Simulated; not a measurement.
# SnPt: under pressure

How does SnPt compress? Cell and atoms are relaxed at 6 pressures between -2 and 40 GPa.

Program: an electronic-structure code. Level of theory: DFT r2SCAN, scalar-relativistic, plane waves, PAW. These are calculated values, not measurements.

1 further run of the same task is left out (set aside as unsound or not needed).

## Step 1: The structure to begin with

It takes space group P6_3/mmc (No. 194, hexagonal). The conventional cell has a = 4.137 Å, b = 4.137 Å, c = 5.475 Å, α = 90.00°, β = 90.00°, γ = 120.00°. Sn (site symmetry -6m2) is surrounded by 6 Pt at 2.75 Å. Around Pt (site symmetry -3m) lie 2 Pt at 2.74 Å and 6 Sn at 2.75 Å.

Structure file:

```xyz
4
Lattice="4.1371 0.0000 0.0000 -2.0685 3.5828 0.0000 0.0000 0.0000 5.4747" Properties=species:S:1:pos:R:3 pbc="T T T"
Sn    0.0000    2.3886    1.3687
Sn    2.0685    1.1943    4.1060
Pt    0.0000    0.0000    0.0000
Pt    0.0000    0.0000    2.7373
```

This cell was relaxed beforehand with the same method: volume 20.29 Å³/atom, gap on the mesh none (metal).

## Step 2: Relaxing at -2 GPa

File input.yaml:

```yaml
crystal:
  lattice:
    - [4.1637105414, 0.0, 0.0]
    - [-2.0818552707, 3.6058791029, 0.0]
    - [0.0, 0.0, 5.5099130667]
  atoms:
    - { symbol: Sn, position: [0.3333333333, 0.6666666667, 0.25] }
    - { symbol: Sn, position: [0.6666666667, 0.3333333333, 0.75] }
    - { symbol: Pt, position: [0.0, 0.0, 0.0] }
    - { symbol: Pt, position: [0.0, 0.0, 0.5] }
basis:
  ecutwfc: 500
kpoints:
  mp_grid: { grid: [12, 12, 8] }
hamiltonian:
  xc: r2scan
scf:
  occupations: { method: gaussian, width: 0.1 }
output:
  forces: true
  stress: true
  eigenvalues: true
relax:
  adjacent_minimum: "off"
  f_tol: 0.008
  max_steps: 50
  cell: { stress_tol: 0.08, p_target: -2.0 }
```

Command:

```console
$ dft run input.yaml --threads 1 --pin off --max-ram 2560MiB --backend cpu --events-out ev --progress --plain --runs-dir out
```

The session goes on with these runs: target pressure 2 GPa; relaxing at 5 GPa; target pressure 10 GPa; target pressure 20 GPa; target pressure 40 GPa.

Before running it: what results should come out? Wanted: bulk modulus B0; B0'.

The runs gave:

```
                                     quantity                        value
                             volume at 40 GPa  17.01 Å³/atom, V/V0 = 0.838
bulk modulus B0 (third-order Birch-Murnaghan)                      145 GPa
                                          B0'                          5.1
```

**Reading.** Up to 40 GPa the volume falls by 16.2 %. A third-order Birch-Murnaghan curve fits the points with B0 = 145 GPa. The cell gives way unevenly: a -6.5 %, b -6.5 %, c -4.1 %. Other structures may take over in this range; these runs cannot find them. Spin-orbit coupling is left out for Pt.

Timing: 7 timed runs behind this (inputs of 4 atoms) took 2.5 to 3.6 min of wall time each (median 2.7 min), on one thread of Arm Neoverse V1. For example: r2SCAN cell relaxation, 3.6 min. The hosts were shared with other jobs. The program was a development build.
